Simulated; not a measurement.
# GdRe (CsCl type): the equilibrium volume, part 4 of 4

At what volume is GdRe (CsCl type) free of pressure? The start comes from a prototype table, not from a measured structure.

DFT PBE+U (U_eff = 6 eV on Gd 4f), scalar-relativistic, plane waves, PAW. Earlier steps stand in the parts before.

## (5) Stepping to 20.988 Å³/atom

input.yaml

```yaml
crystal:
  lattice:
    - [3.4753604083, 0.0, 0.0]
    - [0.0, 3.4753604083, 0.0]
    - [0.0, 0.0, 3.4753604083]
  atoms:
    - { symbol: Gd, position: [0.0, 0.0, 0.0], spin: 7.8 }
    - { symbol: Re, position: [0.5, 0.5, 0.5] }
basis:
  ecutwfc: 420
  ecutrho_ratio: 4
kpoints:
  mp_grid: { grid: [8, 8, 8] }
hamiltonian:
  xc: pbe
  hubbard:
    sites:
      - { species: Gd, l: f, u_eff: 6.0, starting_ns: start.occupation_matrices }
    ns_hold: { iters: 6 }
scf:
  occupations: { method: gaussian, width: 0.05 }
  lower_state_search: "off"
output:
  forces: true
  stress: true
  eigenvalues: true
  populations: true
  hubbard: { sites: [{ species: Gd, l: f }] }
magnetization:
  spin_polarized: true
```

The open shells start from the occupation matrices of the run at the neighbouring geometry (file start.occupation_matrices).

Launch:

```bash
$ dft run input.yaml --threads 2 --pin off --max-ram 2662MiB --backend cpu --events-out ev --progress --plain --runs-dir out
```

Log:

```text
Warning: RAYON_NUM_THREADS=2 ignored (pool sized by the plan → 2); use --threads N
Gd: projections on atomic orbitals take those of the free atom [Kr 4d10] 4f7 5s2 5p6 5d1 6s2, of charge +0.00 (hamiltonian.pseudopotentials.projection_atoms); the dataset's partial waves leave at most 2.5e-4 of an orbital's norm unspanned inside its sphere
Re: projections on atomic orbitals take those of the free atom [Kr 4d10 4f14] 5s2 5p6 5d5 6s2, of charge +0.00 (hamiltonian.pseudopotentials.projection_atoms); the dataset's partial waves leave at most 7.1e-5 of an orbital's norm unspanned inside its sphere
hamiltonian.hubbard.sites[].starting_ns: atoms 0 take their starting occupation matrices from start.occupation_matrices, whose run converged (SHA-256 )
Engine: dft, aarch64-unknown-linux-gnu
Pseudopotentials: kind: paw
Pseudopotential: Gd, paw, valence charge 18, recommended cutoff 420 eV (normal), Gd.paw
Pseudopotential: Re, paw, valence charge 15, recommended cutoff 420 eV (normal), Re.paw
Functional definition: PBE
  parameter kappa = 0.804
  parameter beta = 0.06672455060314922
  exchange = pbe_x(kappa = kappa, mu = beta*pi^2/3)
  correlation = pbe_c(beta = beta)
Crystal: 2 atoms, lattice volume = 41.976 Å³
Basis set: ecut = 420 eV, 799 PW (Γ), exchange–correlation on 48×48×48 points (8 copies of the dense FFT grid, shifted against one another)
Bands: 25, of which v1, the nominal top of the filled ones, is band 17 counted from 1 (16 counted from 0)
Symmetry: 48 space group operations
Space group: Pm-3m (ITA 221), of the structure as read, at distance tolerance 3.5e-5 Å
Magnetic group: BNS 221.92 (UNI 1594), of the structure as read, at distance tolerance 3.5e-5 Å
k-points: 35 of 512
Non-local potential: Gd, projectors of the file, l = 0: 3, l = 1: 2, l = 2: 2, l = 3: 3
Non-local potential: Re, projectors of the file, l = 0: 3, l = 1: 2, l = 2: 2, l = 3: 1
PAW form: soft (Blöchl's): semilocal exchange-correlation on the pseudo side does not see the compensation charge
PAW one-centre angular grid: Gd, 590 points (default); XC on 64 Gauss nodes
PAW one-centre angular grid: Re, 590 points (default); XC on 64 Gauss nodes
Initial density: superposition of atomic densities (chi_scale 0.1, normalization cell)
Starting moments: Σ|m| = 7.8 μB on 1 of 2 sites
Initial wavefunctions: pseudopotential atomic-orbital guess
Functional: x = pbe(κ = 0.804, μ = 0.2195149727645171), c = pbe(β = 0.06672455060314922)
SCF iter   1: F=—  HF=-20196.499302 eV  |F-HF|=—  |Δ(HF+E_count)|=         —  Δρ=2.44e-1 (↑1.84e-1 ↓2.44e-1)  dr2=1.79e0  dr2_m=1.75e1  M=7.733 μB ∫|m|=7.756 μB  β_m=1.00  ethr=3.10e-3  ⟨swp⟩=5.4  Hψ=6623  notcnv=0
preconditioner: auto → Kerker (q_TF=auto, 2.621 Å⁻¹)  [metal: Δε(μ)=0.032 eV  Ē_g=11.291 eV  σ=0.050 eV  W_gap=0.35  n_scr=18 (ndim 8)  ℏωp=27.5 eV  f_vac=0.000  D(μ)=2.68/eV (n_scr^D=26)]
spin=Collinear: Kerker preconditioning applied to the charge; magnetization (m = ρ↑ − ρ↓) channel mixes plain (no charge-response kernel on spin).
SCF iter   2: F=—  HF=-20193.404319 eV  |F-HF|=—  |Δ(HF+E_count)|=    3.09e0  Δρ=3.97e-2 (↑1.47e-2 ↓3.97e-2)  dr2=6.54e-1  dr2_m=1.53e-1  M=7.440 μB ∫|m|=7.478 μB  β_m=0.30  ethr=3.10e-3  ⟨swp⟩=2.5  Hψ=4028  notcnv=0  defer=66
SCF iter   3: F=—  HF=-20196.401432 eV  |F-HF|=—  |Δ(HF+E_count)|=    3.00e0  Δρ=2.05e-2 (↑1.61e-2 ↓2.05e-2)  dr2=6.45e-2  dr2_m=1.15e-1  M=7.388 μB ∫|m|=7.431 μB  β_m=0.30  ethr=1.98e-3  ⟨swp⟩=2.4  Hψ=3343  notcnv=0  defer=71
SCF iter   4: F=—  HF=-20197.689295 eV  |F-HF|=—  |Δ(HF+E_count)|=    1.29e0  Δρ=1.38e-2 (↑1.38e-2 ↓1.20e-2)  dr2=1.57e-2  dr2_m=6.09e-2  M=7.343 μB ∫|m|=7.396 μB  β_m=0.30  ethr=1.96e-4  ⟨swp⟩=2.8  Hψ=3850  notcnv=0  defer=69
SCF iter   5: F=—  HF=-20198.286612 eV  |F-HF|=—  |Δ(HF+E_count)|=   5.97e-1  Δρ=9.49e-3 (↑9.49e-3 ↓7.25e-3)  dr2=1.44e-3  dr2_m=2.65e-2  M=7.308 μB ∫|m|=7.379 μB  β_m=0.30  ethr=4.75e-5  ⟨swp⟩=2.9  Hψ=3538  notcnv=0  defer=69
SCF iter   6: F=—  HF=-20198.568804 eV  |F-HF|=—  |Δ(HF+E_count)|=   2.82e-1  Δρ=7.29e-3 (↑7.29e-3 ↓4.42e-3)  dr2=2.71e-3  dr2_m=1.30e-2  M=7.283 μB ∫|m|=7.369 μB  β_m=0.30  ethr=4.35e-6  ⟨swp⟩=2.0  Hψ=3236  notcnv=0  defer=69
Mixer restart at iter 6: flushing history
spin-set hold released at iteration 6 (site moments contracting): the magnetisation degrees of freedom join the quasi-Newton model from the next iteration; the mixer history was flushed
SCF iter   7: F=—  HF=-20198.708797 eV  |F-HF|=—  |Δ(HF+E_count)|=   1.40e-1  Δρ=5.50e-3 (↑5.50e-3 ↓2.75e-3)  dr2=2.52e-3  dr2_m=6.35e-3  M=7.263 μB ∫|m|=7.362 μB  β_m=0.30  ethr=4.35e-6  ⟨swp⟩=2.1  Hψ=3316  notcnv=0  defer=69
Mixer restart at iter 7: flushing history
SCF iter   8: F=—  HF=-20198.848978 eV  |F-HF|=—  |Δ(HF+E_count)|=         —  Δρ=1.81e-3 (↑1.05e-3 ↓1.81e-3)  dr2=4.85e-4  dr2_m=6.99e-4  M=7.201 μB ∫|m|=7.351 μB  β_m=0.30  ethr=4.35e-6  ⟨swp⟩=2.6  Hψ=3436  notcnv=0  defer=69
SCF iter   9: F=—  HF=-20198.848957 eV  |F-HF|=—  |Δ(HF+E_count)|=   2.16e-5  Δρ=1.41e-3 (↑1.04e-3 ↓1.41e-3)  dr2=1.33e-4  dr2_m=5.54e-4  M=7.191 μB ∫|m|=7.354 μB  β_m=0.57  ethr=1.47e-6  ⟨swp⟩=2.1  Hψ=2883  notcnv=0  defer=69
SCF iter  10: F=—  HF=-20198.849509 eV  |F-HF|=—  |Δ(HF+E_count)|=   5.52e-4  Δρ=7.95e-4 (↑7.95e-4 ↓7.83e-4)  dr2=3.77e-6  dr2_m=2.39e-4  M=7.161 μB ∫|m|=7.368 μB  β_m=0.69  ethr=4.04e-7  ⟨swp⟩=2.1  Hψ=2866  notcnv=0  defer=69
SCF iter  11: F=—  HF=-20198.849879 eV  |F-HF|=—  |Δ(HF+E_count)|=   3.70e-4  Δρ=6.65e-4 (↑5.57e-4 ↓6.65e-4)  dr2=1.14e-5  dr2_m=1.42e-4  M=7.131 μB ∫|m|=7.385 μB  β_m=0.85  ethr=1.14e-8  ⟨swp⟩=3.2  Hψ=3219  notcnv=0  defer=69
SCF iter  12: F=—  HF=-20198.850101 eV  |F-HF|=—  |Δ(HF+E_count)|=   2.22e-4  Δρ=4.45e-4 (↑4.45e-4 ↓4.15e-4)  dr2=3.96e-6  dr2_m=7.05e-5  M=7.108 μB ∫|m|=7.401 μB  β_m=0.49  ethr=1.14e-8  ⟨swp⟩=3.1  Hψ=3090  notcnv=0  defer=69
SCF iter  13: F=—  HF=-20198.850266 eV  |F-HF|=—  |Δ(HF+E_count)|=   1.65e-4  Δρ=2.05e-4 (↑1.93e-4 ↓2.05e-4)  dr2=1.57e-6  dr2_m=1.48e-5  M=7.079 μB ∫|m|=7.422 μB  β_m=0.96  ethr=1.14e-8  ⟨swp⟩=3.3  Hψ=3228  notcnv=0  defer=69
SCF iter  14: F=—  HF=-20198.850302 eV  |F-HF|=—  |Δ(HF+E_count)|=   3.68e-5  Δρ=1.30e-5 (↑1.30e-5 ↓9.66e-6)  dr2=1.98e-7  dr2_m=2.18e-8  M=7.059 μB ∫|m|=7.437 μB  β_m=0.98  ethr=4.75e-9  ⟨swp⟩=3.4  Hψ=3287  notcnv=0  defer=69
iter 15 met the thresholds in force, and the SCF goes on: an eigenvalue changes by 0.64 meV, over its tolerance of 0.50 meV (output.eigenvalues, Limitations)
SCF iter  15: F=-20198.850303 eV  HF=-20198.850303 eV  |F-HF|=1.08e-9  |Δ(HF+E_count)|=   4.44e-8  Δρ=6.81e-6 (↑6.81e-6 ↓4.96e-6)  dr2=2.03e-8  dr2_m=9.17e-9  M=7.059 μB ∫|m|=7.437 μB  β_m=0.99  ethr=3.03e-10  ⟨swp⟩=9.5  Hψ=8064  notcnv=0
SCF iter  16: F=-20198.850303 eV  HF=-20198.850303 eV  |F-HF|=6.66e-10  |Δ(HF+E_count)|=   1.51e-8  Δρ=1.53e-6 (↑1.53e-6 ↓1.37e-6)  dr2=2.80e-10  dr2_m=7.28e-10  M=7.060 μB ∫|m|=7.437 μB  ethr=6.14e-11  ⟨swp⟩=2.5  Hψ=5772  notcnv=0
SCF 1 converged in 16 iterations: F = -20198.850303 eV  dr2 = 2.80e-10
SCF converged after 16 iterations
an eigenvalue changed by more than its tolerance at an iteration that met the thresholds in force, so the SCF went on 1 time: the last check found none over its tolerance
Magnetization: 7.0596 μB (20.0298 up, 12.9702 down)
Absolute magnetization: 7.4368 μB (∫|ρ↑−ρ↓|, with the PAW one-centre terms)
Spin contamination: 0.1350 ħ² per cell (⟨S²⟩ above its minimum at these occupations)
Per-site moments (μB) at R_I (Å): [(7.086098490124565, 1.2415220403689644), (-0.1866681525585098, 1.2415220403689644)]
Free energy (F): -20198.850303 eV
Harris-Foulkes:  -20198.850303 eV  (|F-HF|=6.66e-10)
Internal energy: -20198.846628 eV  (E = F + TS)
E sigma→0 (E₀):  -20198.848465 eV
Entropy (-TS):   -0.003675 eV (-1.837 meV/atom)
Fermi energy:    17.481477 eV
--- Per-component energies (eV) ---
  E_band       = -93.594740
  E_kinetic    = 946.729560
  E_local      = -2675.369834  (includes V_loc(G=0)·N_el)
  E_nonlocal   = 337.842166
  E_hartree    = 1060.265811
  E_xc         = -637.285409
  E_vxc        = -557.297827  (∫ρ·V_xc dr)
  E_hubbard    = 0.125207  (on-site DFT+U / exact-exchange correction)
  E_vhub       = -20.817625  (the Hubbard potential's part of the band-sum identity)
  E_paw        = -15107.022465  (= ΣΔE_a)
  E_vpaw       = -245.213026  (= ΣTr[D̂ρ^β])
  E_aug_tail   = -0.000073  (compensation charges beyond the density's cutoff)
  E_ewald      = -4124.131591
  E_smearing   = -0.003675  (= −TS)
  E_closure    = -0.000000  (closes the sum)
  Σ components = -20198.850303   (vs F -20198.850303, Δ=0.00e0)
--- Specified on-site occupations, and those of the state reported ---
  electrons in the specified blocks: 7.0220 specified, 7.0227 found
  site 0 (l=f) ↓: largest change of an orbital's occupation 0.0003; electrons 0.0308 specified, 0.0323 found; spectral distance 0.0006
  site 0 (l=f) ↑: largest change of an orbital's occupation 0.0002; electrons 6.9911 specified, 6.9904 found; spectral distance 0.0003
--- Forces (eV/Å), atoms counted from 1 ---
  atom   1  Gd    -0.00000000     0.00000000     0.00000000
  atom   2  Re     0.00000000     0.00000000    -0.00000000
  max |Σ_I F_I| component: 4.08e-30 eV/Å
--- Stress (GPa, compression-positive) ---
       -0.057706       0.000000       0.000000
        0.000000      -0.057706       0.000000
        0.000000      -0.000000      -0.057706
  P = ⅓ Tr σ = -0.0577 GPa (-0.577 kbar)
--- Band table (eV; the first three rows and the last of 70) ---
  k-point 0 ↑: bands = ["-61.4439", "-26.3468", "-23.3180", "-23.3180", "-23.3180", "-3.5698", "-3.5698", "-3.5698", "10.9611", "10.9611", "10.9611", "11.0082", "11.0082", "11.0082", "11.0369", "11.2070", "14.2215", "14.2215", "17.5907", "17.5907", "17.5907", "21.2297", "21.2297", "24.7402", "24.7402"]
  k-point 1 ↑: bands = ["-61.4437", "-26.3440", "-23.3225", "-23.3171", "-23.3171", "-3.6684", "-3.5663", "-3.5663", "10.9429", "10.9654", "10.9654", "10.9886", "11.0116", "11.0116", "11.0285", "11.5375", "14.3893", "14.4765", "17.5715", "17.5715", "17.6958", "20.8090", "21.3623", "23.2611", "23.2611"]
  k-point 2 ↑: bands = ["-61.4434", "-26.3374", "-23.3333", "-23.3148", "-23.3148", "-3.8980", "-3.5579", "-3.5579", "10.9020", "10.9479", "10.9679", "10.9679", "11.0086", "11.0278", "11.0278", "12.4462", "14.8629", "15.0764", "17.5549", "17.5549", "17.9736", "19.7991", "21.2963", "21.6474", "21.6474"]
  k-point 34 ↓: bands = ["-61.5334", "-23.4879", "-23.4879", "-23.4879", "-23.1157", "-1.8566", "-1.8566", "-1.8566", "16.7656", "16.7656", "16.7656", "17.1802", "17.1802", "17.1802", "19.3454", "19.3454", "20.3590", "22.1769", "22.1769", "22.1769", "22.3146", "22.3146", "22.3146", "23.4353", "26.5707"]
Occupation matrices written to <dir>
--- Löwdin populations: 2 sites ---
  site symbol       q [e]    m [muB]
     0     Gd     18.1407     7.2710
     1     Re     14.7737    -0.2180
  spilling = 0.002594 (of n_electrons = 33.000000)
--- Occupation matrices: 1 shell (run DFT+U table (all-electron-ortho-atomic); ε = 1.17e-4) ---
  Gd0 f_4F: site group Oh (m-3m)
  Gd0 f_4F up     Tr n = 6.9904  λ = 0.997 0.998 0.998 0.998 0.999 0.999 0.999  [xyz 1.00 (A2u 1.00) A2u(1.00) | 3× z3 0.33 (T1u 1.00) T1u(1.00) | 3× z(x2-y2) 0.33 (T2u 1.00) T2u(1.00)]
  Gd0 f_4F dn     Tr n = 0.0323  λ = 0.003 0.003 0.003 0.005 0.006 0.006 0.006  [3× z3 0.33 (T1u 1.00) T1u(1.00) | xyz 1.00 (A2u 1.00) A2u(1.00) | 3× z(x2-y2) 0.33 (T2u 1.00) T2u(1.00)]
  specified occupation → Gd0 f_4F up: matrix, ‖Δ‖_F = 0.0003, Tr Δ = +0.0007, displaced = 0.0004, d_λ = 0.0003; orbital distance = 0.0000
  specified occupation → Gd0 f_4F dn: matrix, ‖Δ‖_F = 0.0006, Tr Δ = -0.0014, displaced = 0.0007, d_λ = 0.0006; orbital distance = 0.0000
  Tr n, λ and their labels are of the run-group-symmetrised matrices; stabiliser: 48 of 96 elements of G0×{1,Θ} (closed), max defect 3.9e-15 at τ = 2.5e-5
```

Wall time 4.5 s (2 threads of Arm Neoverse V2, shared host); peak memory 0.39 GiB.

In short: volume 20.988 Å³/atom, pressure -0.06 GPa, metallic, spin moments in the atoms' spheres Gd 7.09; Re -0.19 μB.

## (6) The way to zero pressure

```tsv
step	level	mesh	relaxed	volume (Å³/atom)	pressure (GPa)
2	PBE+U	4×4×4	nothing	22.393	-7.13
3	PBE+U	8×8×8	nothing	22.393	-6.60
4	PBE+U	8×8×8	nothing	21.408	-2.23
5	PBE+U	8×8×8	nothing	20.988	-0.06
```

The cell before and after:

| cell as typed | before | after | change |
| --- | --- | --- | --- |
| a (Å) | 3.551 | 3.475 | -2.1 % |
| b (Å) | 3.551 | 3.475 | -2.1 % |
| c (Å) | 3.551 | 3.475 | -2.1 % |
| volume (Å³/atom) | 22.393 | 20.988 | -6.3 % |
| shortest distance (Å) | 3.075 | 3.010 | -2.1 % |
| space group | Pm-3m | Pm-3m | same |

## (7) What came out

The summary covers parts 1 to 4. Changes of volume or cell count from the first structure of part 1.

| quantity | value |
| --- | --- |
| volume | 20.988 Å³/atom |
| pressure | -0.06 GPa |
| conventional cell | a = 3.475 Å, b = 3.475 Å, c = 3.475 Å, α = 90.00°, β = 90.00°, γ = 90.00° |
| gap on the mesh | none (metal) |
| spin moments in spheres | Gd 7.09; Re -0.19 μB |

In words: Over the 4 runs shown the cell moved from 22.39 to 20.99 Å³/atom, a change of -6.3 %, where the pressure is zero within 0.06 GPa. Open d and f shells can converge to several self-consistent states; these numbers belong to the ones reached here. Spin–orbit coupling is left out, though the cell holds Re; in elements this heavy it can shift levels and gaps by tenths of an eV.
